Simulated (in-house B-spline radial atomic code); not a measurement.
# Yb⁶⁰⁺: excited configurations

Wanted: excitation energies of Yb⁶⁰⁺ as differences of total energies (ΔSCF).

Method: Dirac-Hartree-Fock, average of configuration, Fermi nucleus, basis-set limit. Code: in-house B-spline radial atomic code version 1.

### Step 1. What is computed

- element: ytterbium (Z = 70)
- charge: +60
- electrons: 10
- configuration: [He] 2s2 2p6
- Hamiltonian: Dirac-Coulomb
- nucleus: Fermi, rms radius 5.311 fm

Outer shells as boxes (Hund's rule):

[He] 2s2 2p6
```
[He] core
2s [↑↓]
2p [↑↓][↑↓][↑↓]
```

The run's settings:

```ini
Z = 70
electrons = 10.0
configuration = [He] 2s2 2p6
hamiltonian = dirac
method = hf
spin_polarised = False
nucleus = fermi
rms_radius = 5.3108
mass_number = 174
atomic_mass = 173.938867545
speed_of_light = 137.035999084
```

From the earlier run of the reference: total energy -9792.554327 hartree. Levels, eight at most:

```
orbital  occupation  energy (eV)  <r> (bohr)
  1s1/2           2     -66800.5     0.01964
  2s1/2           2     -15338.5     0.08127
  2p1/2           2     -14897.8     0.06750
  2p3/2           4     -13808.3     0.07459
```

### Step 2. Configuration [He] 2s2 2p5 5p1

The settings differ from step 1 so:

```diff
@@ -2,3 +2,3 @@
 electrons = 10.0
-configuration = [He] 2s2 2p6
+configuration = [He] 2s2 2p5 5p1
 hamiltonian = dirac
```

The program writes no log. Results of the run, from its result record (rounded, main fields):

```text
{
  "status": "converged",
  "iterations": 7,
  "energy [hartree]": {"total": -9349.94987059, "kinetic": 10675.9240159, "nuclear": -20565.0525276, "coulomb": 648.619574809, "exact_exchange": -109.440933708},
  "breit [hartree]": {"gaunt": 10.819, "retardation": -0.8993769, "frequency_dependence": -0.1741971},
  "qed [hartree]": {"self_energy": 10.83776, "uehling": -1.943785, "wichmann_kroll": 0.07084583},
  "recoil [hartree]": 0.0230319,
  "total_with_corrections [hartree]": -9331.2165868,
  "orbitals [hartree, bohr; first row names the columns]": [
    ["name", "occ", "eps", "<r>"],
    ["1s1/2", 2.0, -2468.5205, 0.019628],
    ["2s1/2", 2.0, -571.81609, 0.08091],
    ["2p1/2", 1.6667, -557.39923, 0.067088],
    ["2p3/2", 3.3333, -516.91108, 0.074099],
    ["5p1/2", 0.33333, -79.570938, 0.55774],
    ["5p3/2", 0.66667, -77.308217, 0.57467]
  ],
  "sum_r [bohr^k]": {"-1": 293.8068, "1": 1.128912, "2": 0.4132319},
  "energy_minus_base [hartree]": 442.604456,
  "energy_minus_base_with_corrections [hartree]": 441.703346
}
```

It took 0.23 s on 1 thread, shared host.

energy_minus_base is the energy less that of the reference run.

Radial density 4πr²n(r) and radial functions P(r) = rR(r):

```
r (bohr)      4πr²n    2p3/2    5p3/2
 0.00156      11.82   0.0220   0.0061
 0.00227      20.40   0.0444   0.0123
 0.00331      33.74   0.0889   0.0246
 0.00483      52.23   0.1751   0.0483
 0.00704      73.34   0.3361   0.0924
  0.0103      90.02   0.6271   0.1710
  0.0150      92.09   1.1046   0.2963
  0.0218      79.21   1.8065   0.4682
  0.0318      70.81   2.6756   0.6404
  0.0464      84.24   3.4096   0.6610
  0.0676      88.84   3.4973   0.3000
  0.0986      51.20   2.6241  -0.4646
   0.144      11.85   1.2459  -0.8808
   0.209     0.6852   0.3128   0.0991
   0.305      1.283   0.0295   1.1402
   0.445     0.3453   0.0007  -0.4991
   0.649      2.653  -0.0001  -1.6399
   0.946     0.2076   0.0000  -0.4763
    1.38  0.0003146   0.0000  -0.0191
    2.01  2.156e-09   0.0000  -0.0001
```

On the record's full grid the radial density has clear maxima near r = 0.012, 0.056, 0.30, 0.65 bohr.

X-ray form factor of the spherical density:

```
sinθ/λ (1/Å)  f (electrons)
           0         10.000
         0.1          9.970
         0.2          9.883
         0.3          9.748
         0.4          9.581
         0.6          9.211
         0.8          8.886
           1          8.656
         1.4          8.374
         1.8          8.024
         2.5          7.125
           4          5.190
           6          3.121
```

### Step 3. Run with [He] 2s2 2p5 6d1

The settings differ from step 2 so:

```diff
@@ -2,3 +2,3 @@
 electrons = 10.0
-configuration = [He] 2s2 2p5 5p1
+configuration = [He] 2s2 2p5 6d1
 hamiltonian = dirac
```

From the record:

```text
{
  "status": "converged",
  "iterations": 7,
  "energy [hartree]": {"total": -9324.45172933, "kinetic": 10647.3033605, "nuclear": -20504.775661, "coulomb": 642.384761749, "exact_exchange": -109.364190505},
  "breit [hartree]": {"gaunt": 10.77611, "retardation": -0.8918078, "frequency_dependence": -0.172474},
  "qed [hartree]": {"self_energy": 10.83422, "uehling": -1.943657, "wichmann_kroll": 0.07083896},
  "recoil [hartree]": 0.02300673,
  "total_with_corrections [hartree]": -9305.75548652,
  "orbitals [hartree, bohr; first row names the columns]": [
    ["name", "occ", "eps", "<r>"],
    ["1s1/2", 2.0, -2469.3231, 0.019627],
    ["2s1/2", 2.0, -572.45853, 0.080901],
    ["2p1/2", 1.6667, -558.06162, 0.067082],
    ["2p3/2", 3.3333, -517.56028, 0.074093],
    ["6d3/2", 0.4, -52.765263, 0.81666],
    ["6d5/2", 0.6, -52.43017, 0.82235]
  ],
  "sum_r [bohr^k]": {"-1": 292.9457, "1": 1.379908, "2": 0.8076388},
  "energy_minus_base [hartree]": 468.102598,
  "energy_minus_base_with_corrections [hartree]": 467.164446
}
```

Run time: 0.3 s. Hardware: 1 thread, shared host.

### Step 4. Configuration [He] 2s2 2p5 4s1

The settings differ from step 3 so:

```diff
@@ -2,3 +2,3 @@
 electrons = 10.0
-configuration = [He] 2s2 2p5 6d1
+configuration = [He] 2s2 2p5 4s1
 hamiltonian = dirac
```

From the record:

```text
{
  "status": "converged",
  "iterations": 7,
  "energy [hartree]": {"total": -9400.25616994, "kinetic": 10737.5826054, "nuclear": -20687.7804367, "coulomb": 659.698738498, "exact_exchange": -109.757077146},
  "breit [hartree]": {"gaunt": 10.84533, "retardation": -0.899856, "frequency_dependence": -0.1715445},
  "qed [hartree]": {"self_energy": 10.90964, "uehling": -1.956267, "wichmann_kroll": 0.07128659},
  "recoil [hartree]": 0.02325818,
  "total_with_corrections [hartree]": -9381.43432303,
  "orbitals [hartree, bohr; first row names the columns]": [
    ["name", "occ", "eps", "<r>"],
    ["1s1/2", 2.0, -2467.1975, 0.019628],
    ["2s1/2", 2.0, -570.71065, 0.080909],
    ["2p1/2", 1.6667, -556.20654, 0.067102],
    ["2p3/2", 3.3333, -515.73549, 0.074115],
    ["4s1/2", 1.0, -128.36905, 0.35565]
  ],
  "sum_r [bohr^k]": {"-1": 295.5602, "1": 0.9156124, "2": 0.1907316},
  "energy_minus_base [hartree]": 392.298157,
  "energy_minus_base_with_corrections [hartree]": 391.485609
}
```

Wall time 0.19 s (1 thread, shared host).

### Step 5. Configuration [He] 2s2 2p5 4p1

The settings differ from step 4 so:

```diff
@@ -2,3 +2,3 @@
 electrons = 10.0
-configuration = [He] 2s2 2p5 4s1
+configuration = [He] 2s2 2p5 4p1
 hamiltonian = dirac
```

From the record:

```text
{
  "status": "converged",
  "iterations": 7,
  "energy [hartree]": {"total": -9395.17256642, "kinetic": 10724.6559697, "nuclear": -20670.6115625, "coulomb": 660.436334275, "exact_exchange": -109.653307917},
  "breit [hartree]": {"gaunt": 10.87413, "retardation": -0.909685, "frequency_dependence": -0.1758984},
  "qed [hartree]": {"self_energy": 10.84132, "uehling": -1.943844, "wichmann_kroll": 0.07085013},
  "recoil [hartree]": 0.02308737,
  "total_with_corrections [hartree]": -9376.39260877,
  "orbitals [hartree, bohr; first row names the columns]": [
    ["name", "occ", "eps", "<r>"],
    ["1s1/2", 2.0, -2467.0676, 0.019628],
    ["2s1/2", 2.0, -570.588, 0.080927],
    ["2p1/2", 1.6667, -556.13602, 0.067102],
    ["2p3/2", 3.3333, -515.6698, 0.074115],
    ["4p1/2", 0.33333, -126.28186, 0.3452],
    ["4p3/2", 0.66667, -121.78749, 0.35872]
  ],
  "sum_r [bohr^k]": {"-1": 295.3148, "1": 0.9142106, "2": 0.1907309},
  "energy_minus_base [hartree]": 397.381761,
  "energy_minus_base_with_corrections [hartree]": 396.527324
}
```

It took 0.21 s on 1 thread, shared host.

### Step 6. [He] 2s1 2p6 3d1

The settings differ from step 5 so:

```diff
@@ -2,3 +2,3 @@
 electrons = 10.0
-configuration = [He] 2s2 2p5 4p1
+configuration = [He] 2s1 2p6 3d1
 hamiltonian = dirac
```

From the record:

```text
{
  "status": "converged",
  "iterations": 7,
  "energy [hartree]": {"total": -9440.88099814, "kinetic": 10696.3241022, "nuclear": -20725.2575342, "coulomb": 697.152925583, "exact_exchange": -109.100491739},
  "breit [hartree]": {"gaunt": 11.18659, "retardation": -1.0054, "frequency_dependence": -0.2155203},
  "qed [hartree]": {"self_energy": 10.21686, "uehling": -1.82992, "wichmann_kroll": 0.06681487},
  "recoil [hartree]": 0.02162319,
  "total_with_corrections [hartree]": -9422.43994528,
  "orbitals [hartree, bohr; first row names the columns]": [
    ["name", "occ", "eps", "<r>"],
    ["1s1/2", 2.0, -2462.4554, 0.019639],
    ["2s1/2", 1.0, -568.14306, 0.080983],
    ["2p1/2", 2.0, -551.61657, 0.067218],
    ["2p3/2", 4.0, -511.15576, 0.074282],
    ["3d3/2", 0.4, -213.4787, 0.1637],
    ["3d5/2", 0.6, -210.87831, 0.16687]
  ],
  "sum_r [bohr^k]": {"-1": 296.0942, "1": 0.7174251, "2": 0.07823835},
  "energy_minus_base [hartree]": 351.673329,
  "energy_minus_base_with_corrections [hartree]": 350.479987
}
```

Wall time 0.26 s (1 thread, shared host).

### Step 7. The excitation energies

| net move | configuration | energy above the reference (eV) | with Breit, QED, recoil (eV) | largest <r> (bohr) |
| --- | --- | --- | --- | --- |
| 2s → 3d | [He] 2s1 2p6 3d1 | 9569.52 | 9537.05 | 0.167 |
| 2p → 4s | [He] 2s2 2p5 4s1 | 10675.0 | 10652.9 | 0.356 |
| 2p → 4p | [He] 2s2 2p5 4p1 | 10813.3 | 10790.1 | 0.359 |
| 2p → 5p | [He] 2s2 2p5 5p1 | 12043.9 | 12019.4 | 0.575 |
| 2p → 6d | [He] 2s2 2p5 6d1 | 12737.7 | 12712.2 | 0.822 |

Quantum defects of the promoted electron, δ = n − ζ/√(−2ε) with ζ = 61 and ε its orbital energy in hartree:

| promotion | δ |
| --- | --- |
| 2s → 3d | 0.037 |
| 2p → 4s | 0.193 |
| 2p → 4p | 0.115 |
| 2p → 5p | 0.118 |
| 2p → 6d | 0.051 |

**Reading.** The energies run from 9569.52 eV (2s → 3d) to 12737.7 eV (2p → 6d). Of those tabulated, the defect is largest for 4s (0.19) and least for 3d (0.04); at this charge much of the defect is relativistic. Two partly filled shells share a symmetry and can mix in the average, which may lower the energy, for: 2p → 4p; 2p → 5p. These are averages over configurations, without correlation, not spectroscopic levels.
